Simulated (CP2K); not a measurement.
**[AgCl2]− (SMILES [Cl][Ag-][Cl]): GFN2-xTB**

Aim: the energy change on altering one bond length of [AgCl2]− at GFN2-xTB, from 2 runs. 

Program for the calculation: CP2K 2026.2.

2 further runs of the same task are left out: 1 that didn't finish, 1 set aside as unsound or not needed.

### Step 1. The structure to begin with

[AgCl2]− has 3 atoms, charge -1, and is taken as a singlet. As SMILES, `[Cl][Ag-][Cl]`. Geometry: a GFN2-xTB relaxation, a rough one for these elements and not checked as a minimum.

Bond lengths: Ag1–Cl2 2.292 Å, Ag1–Cl3 2.292 Å. Angles: Cl2–Ag1–Cl3 180.0°.

### Step 2. Energy and gradient at GFN2-xTB

Contents of run.py:

```python
import numpy as np
from ase import Atoms
from ase.calculators.cp2k import CP2K

atoms = Atoms(['Ag', 'Cl', 'Cl'],
              positions=[(0.000080, 0.000050, 0.000040),
                         (-0.016310, -0.020570, 2.291760),
                         (0.016230, 0.020520, -2.291810)])
atoms.set_cell([8.0, 8.0, 12.6])
atoms.center()
template = """
&FORCE_EVAL
    METHOD Quickstep
    &DFT
        CHARGE -1
        &QS
            METHOD XTB
            EPS_DEFAULT 1.0E-10
            &XTB
                GFN_TYPE TBLITE
                &TBLITE
                    METHOD GFN2
                &END TBLITE
                CHECK_ATOMIC_CHARGES F
            &END XTB
        &END QS
        ! cluster boundary conditions
        &POISSON
            PERIODIC NONE
            POISSON_SOLVER ANALYTIC
        &END POISSON
        &SCF
            SCF_GUESS ATOMIC
            EPS_SCF 1.0E-07
            MAX_SCF 150
            ADDED_MOS 2
            &DIAGONALIZATION
                ALGORITHM STANDARD
            &END DIAGONALIZATION
            &MIXING
                METHOD DIRECT_P_MIXING
                ALPHA 0.4
            &END MIXING
            &SMEAR ON
                METHOD FERMI_DIRAC
                ELECTRONIC_TEMPERATURE [K] 300
            &END SMEAR
        &END SCF
        ! extra output
        &PRINT
            &MOMENTS
                PERIODIC F
                REFERENCE COM
                MAX_MOMENT 1
            &END MOMENTS
            &MO ON
                ENERGIES T
                OCCUPATION_NUMBERS T
                NDIGITS 6
                &EACH
                    QS_SCF 0
                &END EACH
                ADD_LAST NUMERIC
            &END MO
            &HIRSHFELD OFF
            &END HIRSHFELD
        &END PRINT
    &END DFT
    &SUBSYS
    &END SUBSYS
&END FORCE_EVAL
"""
calc = CP2K(command="cp2k.psmp -s", label="molecule", inp=template, basis_set=None, basis_set_file=None, potential_file=None, pseudo_potential=None, xc=None, cutoff=None, max_scf=None, charge=None, uks=False,
            force_eval_method=None, print_level="LOW", poisson_solver=None, stress_tensor=False)
atoms.calc = calc
e = atoms.get_potential_energy()
f = atoms.get_forces()
print(f"energy = {e:.6f} eV")
print("forces (eV/angstrom):")
for s, v in zip(atoms.get_chemical_symbols(), f):
    print(f"{s:2s} {v[0]:10.5f} {v[1]:10.5f} {v[2]:10.5f}")
```

Started as:

```bash
$ OMP_NUM_THREADS=1 python run.py
```

Log:

```text
energy = -363.080253 eV
forces (eV/angstrom):
Ag   -0.00011   -0.00006   -0.00080
Cl    0.00054    0.00064   -0.06780
Cl   -0.00043   -0.00058    0.06860
```

molecule.out:

```text
CP2K| version string:                                       CP2K version 2026.2
 CP2K| Input file name                                              molecule.inp

 GLOBAL| Basis set file name                                           BASIS_SET
 GLOBAL| Potential file name                                           POTENTIAL
 GLOBAL| Coordinate file name                                      __STD_INPUT__
 GLOBAL| Method name                                                        CP2K
 GLOBAL| Project name                                                   molecule
 GLOBAL| Run type                                                   ENERGY_FORCE
 GLOBAL| FFT library                                                       FFTW3
 GLOBAL| Diagonalization library                                       ScaLAPACK
 GLOBAL| Global print level                                                  LOW
 GLOBAL| Total number of message passing processes                             1
 GLOBAL| Number of threads for this process                                    1
 GLOBAL| CPU model name                                                  UNKNOWN

 GENERATE|  Preliminary Number of Bonds generated:                             0
 GENERATE|  Achieved consistency in connectivity generation.

[... 3 lines left out ...]
 *** WARNING in qs_kind_types.F:2330 :: Information provided in the input ***
[... 73 lines left out ...]
  *** SCF run converged in    11 steps ***
[... 2 lines left out ...]
  Repulsive potential energy:                                   0.00464816513515
[... 1 line left out ...]
  Self-consistent dispersion energy:                           -0.00222630059062
[... 2 lines left out ...]
  Electronic entropic energy:                                  -0.00000000000000
[... 2 lines left out ...]
  Total energy:                                               -13.34295438188308
[... 2 lines left out ...]
 TB_DIPOLE| Dipole type                                             non-periodic
[... 1 line left out ...]
 TB_DIPOLE| Moment [a.u.]           0.00016398       0.00010167       0.00027008
[... 1 line left out ...]
 TB_DIPOLE| Derivative [a.u.]       0.00000000       0.00000000       0.00000000
[... 39 lines left out ...]
 -------------------------------------------------------------------------------
```

Wall time 0.89 s (1 thread of Arm Neoverse V1, shared host).

### Step 3. The distorted shape

Contents of cp2k_ase.py:

```python
import numpy as np
from ase import Atoms
from ase.calculators.cp2k import CP2K

atoms = Atoms(['Ag', 'Cl', 'Cl'],
              positions=[(0.009914, 0.012422, -1.374998),
                         (-0.016310, -0.020570, 2.291760),
                         (0.026064, 0.032892, -3.666848)])
atoms.set_cell([8.0, 8.1, 14.0])
atoms.center()
cp2k_input = """
&FORCE_EVAL
  METHOD Quickstep
  &DFT
    CHARGE -1
    MULTIPLICITY 1
    ! Quickstep
    &QS
      METHOD XTB
      EPS_DEFAULT 1.0E-10
      &XTB
        GFN_TYPE TBLITE
        &TBLITE
          METHOD GFN2
        &END TBLITE
        CHECK_ATOMIC_CHARGES F
      &END XTB
    &END QS
    &POISSON
      PERIODIC NONE
      POISSON_SOLVER ANALYTIC
    &END POISSON
    &SCF
      SCF_GUESS ATOMIC
      EPS_SCF 1.0E-07
      MAX_SCF 150
      ADDED_MOS 2
      &DIAGONALIZATION
        ALGORITHM STANDARD
      &END DIAGONALIZATION
      &MIXING
        METHOD DIRECT_P_MIXING
        ALPHA 0.4
      &END MIXING
      &SMEAR ON
        METHOD FERMI_DIRAC
        ELECTRONIC_TEMPERATURE [K] 300
      &END SMEAR
    &END SCF
    &PRINT
      &MOMENTS
        PERIODIC F
        REFERENCE COM
        MAX_MOMENT 1
      &END MOMENTS
      &MO ON
        ENERGIES T
        OCCUPATION_NUMBERS T
        NDIGITS 6
        &EACH
          QS_SCF 0
        &END EACH
        ADD_LAST NUMERIC
      &END MO
      &HIRSHFELD OFF
      &END HIRSHFELD
    &END PRINT
  &END DFT
  &SUBSYS
  &END SUBSYS
&END FORCE_EVAL
"""
cp2k = CP2K(command="cp2k.psmp -s", label="qs", inp=cp2k_input, basis_set=None, basis_set_file=None, potential_file=None, pseudo_potential=None, xc=None, cutoff=None, max_scf=None, charge=None, uks=False,
            force_eval_method=None, print_level="LOW", poisson_solver=None, stress_tensor=False)
atoms.calc = cp2k
print("E / eV:", round(atoms.get_potential_energy(), 6))
forces = atoms.get_forces()
print(np.array2string(forces, precision=5, suppress_small=True))
print("largest force / (eV/A): %.4f" % np.linalg.norm(forces, axis=1).max())
```

Started as:

```bash
$ OMP_NUM_THREADS=1 python cp2k_ase.py
```

Log:

```text
E / eV: -361.556233
[[-0.00373 -0.00465  0.51341]
 [ 0.00661  0.00831 -0.92362]
 [-0.00288 -0.00366  0.4102 ]]
largest force / (eV/A): 0.9237
```

qs.out:

```text
CP2K| version string:                                       CP2K version 2026.2
 CP2K| Input file name                                                    qs.inp

 GLOBAL| Basis set file name                                           BASIS_SET
 GLOBAL| Potential file name                                           POTENTIAL
 GLOBAL| Coordinate file name                                      __STD_INPUT__
 GLOBAL| Method name                                                        CP2K
 GLOBAL| Project name                                                         qs
 GLOBAL| Run type                                                   ENERGY_FORCE
 GLOBAL| FFT library                                                       FFTW3
 GLOBAL| Diagonalization library                                       ScaLAPACK
 GLOBAL| Global print level                                                  LOW
 GLOBAL| Total number of message passing processes                             1
 GLOBAL| Number of threads for this process                                    1
 GLOBAL| CPU model name                                                  UNKNOWN

 GENERATE|  Preliminary Number of Bonds generated:                             0
 GENERATE|  Achieved consistency in connectivity generation.

[... 3 lines left out ...]
 *** WARNING in qs_kind_types.F:2330 :: Information provided in the input ***
[... 77 lines left out ...]
  *** SCF run converged in    15 steps ***
[... 2 lines left out ...]
  Repulsive potential energy:                                   0.00232322208509
[... 1 line left out ...]
  Self-consistent dispersion energy:                           -0.00179603049436
[... 2 lines left out ...]
  Electronic entropic energy:                                  -0.00000000000000
[... 2 lines left out ...]
  Total energy:                                               -13.28694764603708
[... 2 lines left out ...]
 TB_DIPOLE| Dipole type                                             non-periodic
[... 1 line left out ...]
 TB_DIPOLE| Moment [a.u.]           0.02481881       0.03117236      -3.45879549
[... 1 line left out ...]
 TB_DIPOLE| Derivative [a.u.]       0.00000000       0.00000000       0.00000000
[... 39 lines left out ...]
 -------------------------------------------------------------------------------
```

Wall time 0.91 s (1 thread of Arm Neoverse V1, shared host).

### Step 4. Results

Level: GFN2-xTB.

| quantity | value |
| --- | --- |
| first shape: total energy | -13.34295 Eh |
| first shape: HOMO energy | -5.70 eV |
| first shape: LUMO energy | 1.31 eV |
| first shape: HOMO–LUMO gap | 7.00 eV |
| distorted shape: total energy | -13.28695 Eh |
| distorted shape: HOMO energy | -5.71 eV |
| distorted shape: LUMO energy | -3.39 eV |
| distorted shape: HOMO–LUMO gap | 2.32 eV |
| energy change with the Ag1–Cl2 bond stretched from 2.292 to 3.667 Å | 1.524 eV |

In words: With the Ag1–Cl2 bond stretched from 2.292 to 3.667 Å the energy rises by 1.52 eV (35 kcal/mol). 
